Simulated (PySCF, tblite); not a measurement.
**C₃H₈BNS: geometry, infrared bands and NMR shifts**

Aim: predict the infrared bands and NMR shifts of C₃H₈BNS (`[BH3-][N+]#CCSC`).

Programs: tblite 0.8.0 and PySCF 2.14.0, with density-fitted response routines of our own. Each step states its level of theory. These are calculated values for one molecule in the gas phase, unless marked as measured. Atoms count from 0, in the outputs and in this text.

## (1) The molecule as given

14 atoms, charge 0, multiplicity 1; geometry from: force field or distance geometry start.

Bonds of the start (Å): B0–N1 1.51, N1–C2 1.17, C2–C3 1.47, C3–S4 1.79, S4–C5 1.79, B0–H6 1.18, B0–H7 1.18, B0–H8 1.19, C3–H9 1.10, C3–H10 1.13, C5–H11 1.11, C5–H12 1.12, C5–H13 1.14.

## (2) Optimising the geometry with GFN2-xTB

Job settings and geometry (Å):

```
{"job": {"kind": "relax", "xc": "GFN2-xTB", "basis": "xTB"}, "charge": 0, "multiplicity": 1}
B     -2.700900    -0.210900     0.935400
N     -1.565500     0.360600     0.128600
C     -0.672200     0.796300    -0.479500
C      0.414600     1.368300    -1.290400
S      1.872300     1.438100    -0.251000
C      2.580900    -0.139800     0.209800
H     -2.927800    -1.338100     0.661500
H     -2.383100    -0.156600     2.070700
H     -3.660200     0.480700     0.768900
H      0.130200     2.381400    -1.608700
H      0.556400     0.730200    -2.208300
H      2.645300    -0.891100    -0.602300
H      2.057700    -0.588500     1.092600
H      3.651600     0.048900     0.550600
```

Launch:

```bash
$ OMP_NUM_THREADS=1 python probes_run.py task.json out
```

The driver reads the jobs from task.json and runs them one after another.

The log of the run:

```text
step      E/eV     max force
  0    -485.60765    2.466
  1    -485.80013    1.581
  2    -485.77745    5.121
  3    -485.90043    0.604
  4    -485.92435    0.637
  5    -485.97596    0.772
  6    -485.98998    0.535
  7    -486.00389    0.326
  8    -486.01135    0.371
  9    -486.02026    0.355
 10    -486.02960    0.386
 11    -486.03852    0.339
 12    -486.04513    0.266
 13    -486.05188    0.267
 14    -486.06011    0.272
 15    -486.06848    0.279
 16    -486.07569    0.235
 17    -486.08114    0.203
 18    -486.08541    0.196
 19    -486.08947    0.163
 20    -486.09270    0.132
 21    -486.09491    0.124
 22    -486.09646    0.103
 23    -486.09767    0.096
 24    -486.09898    0.102
 25    -486.10040    0.118
 26    -486.10154    0.086
 27    -486.10224    0.073
 28    -486.10276    0.067
 29    -486.10338    0.083
 30    -486.10411    0.097
 31    -486.10473    0.070
 32    -486.10515    0.071
 33    -486.10549    0.062
 34    -486.10594    0.097
 35    -486.10653    0.109
 36    -486.10709    0.070
 37    -486.10747    0.077
 38    -486.10781    0.078
 39    -486.10835    0.110
 40    -486.10923    0.158
 41    -486.11042    0.154
 42    -486.11163    0.093
 43    -486.11283    0.081
 44    -486.11418    0.098
 45    -486.11594    0.154
 46    -486.11773    0.139
 47    -486.11883    0.079
 48    -486.11955    0.081
 49    -486.12034    0.153
 50    -486.12154    0.149
 51    -486.12353    0.073
 52    -486.12424    0.057
 53    -486.12489    0.050
 54    -486.12546    0.050
 55    -486.12605    0.053
 56    -486.12657    0.053
 57    -486.12702    0.059
 58    -486.12737    0.044
 59    -486.12759    0.032
 60    -486.12772    0.029
 61    -486.12778    0.022
 62    -486.12785    0.020
 63    -486.12793    0.023
 64    -486.12803    0.020
 65    -486.12813    0.023
 66    -486.12823    0.022
 67    -486.12835    0.034
 68    -486.12854    0.046
 69    -486.12876    0.044
 70    -486.12895    0.033
 71    -486.12906    0.033
 72    -486.12914    0.031
 73    -486.12925    0.029
 74    -486.12938    0.030
 75    -486.12949    0.019
 76    -486.12953    0.014
 77    -486.12955    0.013
 78    -486.12958    0.013
 79    -486.12962    0.012
 80    -486.12964    0.011
 81    -486.12966    0.008
```

Along the way: (not every step is listed) (the energy doesn't fall at every step)

| step | energy from step 0 (eV) | largest force (eV/Å) |
| --- | --- | --- |
| 0 | 0.0000 | 2.4657 |
| 1 | -0.1925 | 1.5808 |
| 2 | -0.1698 | 5.1213 |
| 3 | -0.2928 | 0.6043 |
| 4 | -0.3167 | 0.6366 |
| 5 | -0.3683 | 0.7724 |
| 6 | -0.3823 | 0.5349 |
| 7 | -0.3962 | 0.3255 |
| 8 | -0.4037 | 0.3705 |
| 14 | -0.4525 | 0.2722 |
| 20 | -0.4851 | 0.1322 |
| 26 | -0.4939 | 0.0859 |
| 32 | -0.4975 | 0.0713 |
| 38 | -0.5002 | 0.0783 |
| 44 | -0.5065 | 0.0979 |
| 50 | -0.5139 | 0.1487 |
| 56 | -0.5189 | 0.0531 |
| 62 | -0.5202 | 0.0199 |
| 68 | -0.5209 | 0.0457 |
| 74 | -0.5217 | 0.0301 |
| 76 | -0.5219 | 0.0144 |
| 77 | -0.5219 | 0.0128 |
| 78 | -0.5219 | 0.0127 |
| 79 | -0.5220 | 0.0124 |
| 80 | -0.5220 | 0.0108 |
| 81 | -0.5220 | 0.0079 |

Close pairs (by a distance rule), those that changed most:

| bond | before (Å) | after (Å) | change (Å) |
| --- | --- | --- | --- |
| C3–S4 | 1.792 | 1.848 | +0.056 |
| C5–H13 | 1.139 | 1.085 | -0.054 |
| B0–N1 | 1.506 | 1.458 | -0.048 |
| C2–C3 | 1.472 | 1.427 | -0.045 |
| C3–H10 | 1.127 | 1.093 | -0.034 |
| C5–H12 | 1.120 | 1.086 | -0.034 |
| S4–C5 | 1.790 | 1.813 | +0.023 |
| C5–H11 | 1.108 | 1.087 | -0.021 |

The final coordinates are the input of the step that follows.

## (3) Harmonic vibrations with GFN2-xTB

Job settings and geometry (Å):

```
{"job": {"kind": "ir", "xc": "GFN2-xTB", "basis": "xTB"}, "charge": 0, "multiplicity": 1}
B     -2.467238    -0.222400     1.007714
N     -1.432585     0.341251     0.149137
C     -0.633510     0.793095    -0.548253
C      0.447063     1.329041    -1.309963
S      1.919480     1.595599    -0.226228
C      2.269646    -0.128669     0.211350
H     -2.595371    -1.357424     0.665245
H     -2.041970    -0.120394     2.117833
H     -3.441813     0.439011     0.827113
H      0.194976     2.312634    -1.708979
H      0.731744     0.656620    -2.122592
H      2.551808    -0.683414    -0.679769
H      1.397345    -0.569909     0.685320
H      3.099749    -0.105489     0.909906
```

The log of the run:

```text
mode    cm-1     km/mol
  1      12.8      0.58
  2      54.7      7.39
  3      86.3      6.98
  4     151.1      0.45
  5     165.5      0.95
  6     203.4      1.31
  7     255.7      0.81
  8     322.2      0.08
  9     432.9      5.98
 10     663.0     10.56
 11     718.7     51.96
 12     732.5     13.65
 13     809.0      9.64
 14     844.6      8.27
 15     856.4      4.55
 16     951.3      1.16
 17     962.7     16.73
 18    1080.8    127.38
 19    1089.3     55.79
 20    1098.8     11.95
 21    1165.0      6.61
 22    1166.4      9.60
 23    1174.7      4.69
 24    1321.2      0.96
 25    1378.4      9.23
 26    1443.6      7.88
 27    1447.8      7.51
 28    2348.2    165.69
 29    2414.1    158.28
 30    2426.8    174.54
 31    2442.1    265.22
 32    2943.7      1.88
 33    2980.4      0.95
 34    3020.5      7.33
 35    3032.4      3.32
 36    3064.0      1.48
```

Which atoms move in the most intense modes:

| cm⁻¹ | km/mol | atoms |
| --- | --- | --- |
| 719 | 52.0 | B0 40 %, C3 28 % |
| 963 | 16.7 | H13 38 %, H11 19 %, C5 15 % |
| 1081 | 127.4 | H9 33 %, N1 24 %, C3 18 %, C2 14 % |
| 1089 | 55.8 | H10 53 %, H9 22 % |
| 2348 | 165.7 | C2 57 %, N1 40 % |
| 2414 | 158.3 | H7 75 %, H6 12 % |
| 2427 | 174.5 | H6 56 %, H8 32 % |
| 2442 | 265.2 | H8 57 %, H6 25 %, H7 13 % |

## (4) NMR shieldings: PBE0/pcSseg-1

The job, as its differences from that of step 3:

```diff
@@ -1,2 +1,2 @@
-{"job": {"kind": "ir", "xc": "GFN2-xTB", "basis": "xTB"}, "charge": 0, "multiplicity": 1}
+{"job": {"kind": "nmr", "xc": "PBE0", "basis": "pcSseg-1"}, "charge": 0, "multiplicity": 1}
 B     -2.467238    -0.222400     1.007714
```

With the program's defaults for keys left out, this is: GIAO PBE0/pcSseg-1 NMR shielding, non-relativistic, gas phase.

The log of the run:

```text
coarse grid: 11992 points
cycle   1  E = -596.3382525358  dE =  6.818e-01  |g| = 4.964e-01  |ddm| = 3.261e+00
cycle   2  E = -596.1292046202  dE =  2.090e-01  |g| = 1.067e+00  |ddm| = 1.313e+00
cycle   3  E = -596.4149475907  dE = -2.857e-01  |g| = 1.218e-01  |ddm| = 8.031e-01
cycle   4  E = -596.4181140997  dE = -3.167e-03  |g| = 5.141e-02  |ddm| = 1.194e-01
cycle   5  E = -596.4186270578  dE = -5.130e-04  |g| = 1.241e-02  |ddm| = 3.649e-02
cycle   6  E = -596.4186710550  dE = -4.400e-05  |g| = 2.335e-03  |ddm| = 1.446e-02
cycle   7  E = -596.4186723573  dE = -1.302e-06  |g| = 8.291e-04  |ddm| = 3.291e-03
final grid: 110552 points
cycle   8  E = -596.4542098742  dE = -2.652e-05  |g| = 8.586e-03  |ddm| = 2.640e-02
cycle   9  E = -596.4542003290  dE =  9.545e-06  |g| = 1.060e-02  |ddm| = 1.628e-02
cycle  10  E = -596.4542285926  dE = -2.826e-05  |g| = 9.891e-04  |ddm| = 9.841e-03
cycle  11  E = -596.4542287611  dE = -1.686e-07  |g| = 5.248e-04  |ddm| = 8.908e-04
cycle  12  E = -596.4542288193  dE = -5.820e-08  |g| = 9.269e-05  |ddm| = 3.930e-04
cycle  13  E = -596.4542288214  dE = -2.084e-09  |g| = 2.187e-05  |ddm| = 9.752e-05
cycle  14  E = -596.4542288216  dE = -1.282e-10  |g| = 5.699e-06  |ddm| = 2.385e-05
converged SCF energy = -596.4542288216

GIAO shielding tensors (ppm)
atom      isotropic    diamagn.    paramagn.     s11        s22        s33       span
  0 B      143.936     193.676     -49.739    132.212    132.628    166.968     34.756
  1 N       25.653     329.108    -303.455   -125.354   -106.748    309.061    434.415
  2 C       74.500     270.184    -195.685    -22.485    -10.306    256.289    278.774
  3 C      163.291     249.418     -86.128    150.021    163.225    176.626     26.605
  4 S      491.855    1054.681    -562.826    346.881    388.052    740.632    393.751
  5 C      166.140     251.985     -85.845    149.040    163.576    185.803     36.763
  6 H       29.836      30.473      -0.637     26.599     28.841     34.068      7.469
  7 H       29.766      30.458      -0.692     26.329     29.082     33.887      7.558
  8 H       29.798      28.972       0.826     26.408     28.836     34.149      7.741
  9 H       28.435      27.014       1.421     22.490     26.656     36.160     13.670
 10 H       28.341      29.163      -0.823     22.594     27.391     35.036     12.442
 11 H       29.457      30.216      -0.759     24.593     26.923     36.857     12.264
 12 H       29.051      32.737      -3.686     23.567     28.514     35.070     11.503
 13 H       29.509      28.833       0.676     24.714     26.158     37.656     12.942
```

Run time: 31 s. Hardware: 1 thread of Arm Neoverse N1, shared host; peak memory 0.7 GiB.

The references, computed at this level on geometries of the same kind, shield at (ppm): ¹H TMS 31.72, ¹³C TMS 186.9, ¹⁵N NH3 267.7, ¹¹B BF3·OEt2 100.1, ³³S CS2 504. Their shielding less the atom's gives the shift. The references are single molecules in the gas phase, so shifts against H2O, NH3, PH3, H3PO4 or CFCl3 are not on the usual liquid scales and can be off by tens of ppm. Atoms listed in one row are averaged.

| atoms | environment | σ (ppm) | δ (ppm) | δ scaled to CDCl3 |
| --- | --- | --- | --- | --- |
| C2 | nitrilium-type carbon | 74.5 | 112.4 | 107.8 |
| C3 | sp3 CH2 bonded to S, α to a nitrile | 163.3 | 23.6 | 16.7 |
| C5 | methyl carbon bonded to S | 166.1 | 20.8 | 14.0 |
| H9, H10 | hydrogen on an sp3 CH2 bonded to S, α to a nitrile | 28.39 | 3.33 | 3.24 |
| H11, H12, H13 | hydrogen on a methyl carbon bonded to S | 29.34 | 2.38 | 2.35 |
| H6, H7, H8 | hydrogen on a boron bonded to N | 29.80 | 1.92 | – |
| B0 | boron bonded to N, 3 H | 143.9 | -43.9 | – |
| N1 | donor nitrogen of a Lewis adduct | 25.7 | 242.1 | – |
| S4 | sulfide sulfur | 492 | 12 | – |

The scaled column applies a straight-line fit of computed shieldings to shifts measured in CDCl3, with any fitted terms for Cl, Br or S neighbours (root-mean-square error 0.16 ppm for H, 1.9 ppm for C).

Charges from the same density, by scheme (e):

| atoms | Mulliken | IAO | Hirshfeld | ESP fit |
| --- | --- | --- | --- | --- |
| B0 | -0.11 | -0.42 | -0.10 | -0.18 |
| N1 | -0.25 | 0.05 | 0.01 | -0.07 |
| C2 | 0.27 | 0.18 | 0.15 | 0.43 |
| C3 | -0.29 | -0.37 | -0.04 | -0.67 |
| S4 | 0.01 | 0.13 | 0.03 | -0.03 |
| C5 | -0.40 | -0.51 | -0.11 | -0.51 |

Mayer bond orders: B0–N1 0.80, N1–C2 2.54, C2–C3 1.01, C3–S4 1.01, S4–C5 0.99.

## (5) Outcome

| quantity | value |
| --- | --- |
| strongest single infrared mode (GFN2-xTB) | 2442 cm⁻¹, 265 km/mol |
| zero-point energy (GFN2-xTB) | 64.7 kcal/mol |
| ¹³C shifts against TMS (PBE0/pcSseg-1) | 112.4, 23.6, 20.8 ppm |
| ¹H shifts against TMS (PBE0/pcSseg-1, means over atoms taken as alike) | 3.33, 2.38, 1.92 ppm |
| ¹¹B shifts against BF3·OEt2 (PBE0/pcSseg-1) | -43.9 ppm |
| ¹⁵N shifts against NH3 (PBE0/pcSseg-1) | 242.1 ppm |
| ³³S shifts against CS2 (PBE0/pcSseg-1) | 12 ppm |

What this shows: Relaxing lowered the energy by 0.522 eV in 81 steps; the close pair that moved most is C3–S4, from 1.792 to 1.848 Å. No mode is imaginary among the 36: a minimum at this level. The strongest single mode, at 2442 cm⁻¹, moves mainly H8. GFN2-xTB is a fitted tight-binding method: band positions and strengths are rough. Its intensities can rank the bands wrongly. At PBE0/pcSseg-1: The largest span, 434 ppm, is at N1, where the paramagnetic term is -303 ppm.
